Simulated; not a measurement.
This script for a single point from an input written key by key of CH8P2Si2, SMILES C[SiH]1[P@@H][SiH2][P@H]1 with the program, Python API holds a mistake.

The script, `deck_ch8p2si2.py`:
```python
"""Run CH8P2Si2 from an input written out key by key."""

import logging
import sys

import dft as az

logging.basicConfig(stream=sys.stdout, format="%(name)s: %(message)s")
logger = logging.getLogger("ch8p2si2")
logger.setLevel(logging.INFO)

deck = {
    "crystal": {
        "periodic": [False, False, False],
        "atoms": [
            {"symbol": "C", "position_ang": [1.9453, -0.9638, 0.6402]},
            {"symbol": "Si", "position_ang": [0.7247, 0.2118, -0.0322]},
            {"symbol": "P", "position_ang": [-0.8178, 0.7878, 1.443]},
            {"symbol": "Si", "position_ang": [-2.0104, 0.9425, -0.417]},
            {"symbol": "P", "position_ang": [-0.8613, -0.7752, -1.2121]},
            {"symbol": "H", "position_ang": [1.4701, -1.8094, 1.1482]},
            {"symbol": "H", "position_ang": [2.5809, -1.3777, -0.1494]},
            {"symbol": "H", "position_ang": [2.6082, -0.4823, 1.3665]},
            {"symbol": "H", "position_ang": [1.2826, 1.3878, -0.7386]},
            {"symbol": "H", "position_ang": [-1.2233, -0.5201, 1.7916]},
            {"symbol": "H", "position_ang": [-1.7169, 2.1891, -1.1614]},
            {"symbol": "H", "position_ang": [-3.441, 0.6267, -0.209]},
            {"symbol": "H", "position_ang": [-0.541, -0.2172, -2.4699]},
        ],
    },
    "basis": {"gaussian": "cc-pVDZ"},
    "hamiltonian": {"xc": "b3lyp"},
}
session = az.Session.from_dict(deck)
summary = session.plan(threads=1).execute().report

for key in ("converged", "free_energy_ev", "reference_energy_ev", "n_frozen", "n_occupied", "n_virtual"):
    logger.info(f"{key:22s} {summary[key]}")
symbols = ["C", "Si", "P", "Si", "P", "H", "H", "H", "H", "H", "H", "H", "H"]
```

```console
$ python deck_ch8p2si2.py
Traceback (most recent call last):
  File "deck_ch8p2si2.py", line 34, in <module>
    session = az.Session.from_dict(deck)
dft.RefusalError: basis.gaussian: expected a mapping; given the str 'cc-pVDZ'
```

Why does it end like this?

The fault: basis as plain word. The correction:

```diff
--- before
+++ after
@@ -30,3 +30,3 @@
     },
-    "basis": {"gaussian": "cc-pVDZ"},
+    "basis": {"gaussian": {"orbitals": "cc-pVDZ"}},
     "hamiltonian": {"xc": "b3lyp"},
```

The mended script runs so:

`python deck_ch8p2si2.py` gives:
```text
ch8p2si2: converged              True
ch8p2si2: free_energy_ev         -35502.48945245162
ch8p2si2: reference_energy_ev    -35502.48945245162
ch8p2si2: n_frozen               0
ch8p2si2: n_occupied             [36, 36]
ch8p2si2: n_virtual              [90, 90]
```

Reading the output:
- Total energies depend on the basis set; only differences at equal settings carry meaning.
- The geometry is a force-field or estimated start, not a minimum of this method, and the basis set is short of its limit.
- b3lyp holds the VWN-RPA fit, as in Gaussian; the form of ORCA and Turbomole is b3lyp5.
- Timing: 7.5 s on 1 thread of Arm Neoverse V1, with other jobs on the host, peak memory 0.35 GiB.

(Lines on the test bed's own set-up are left out of the output.)
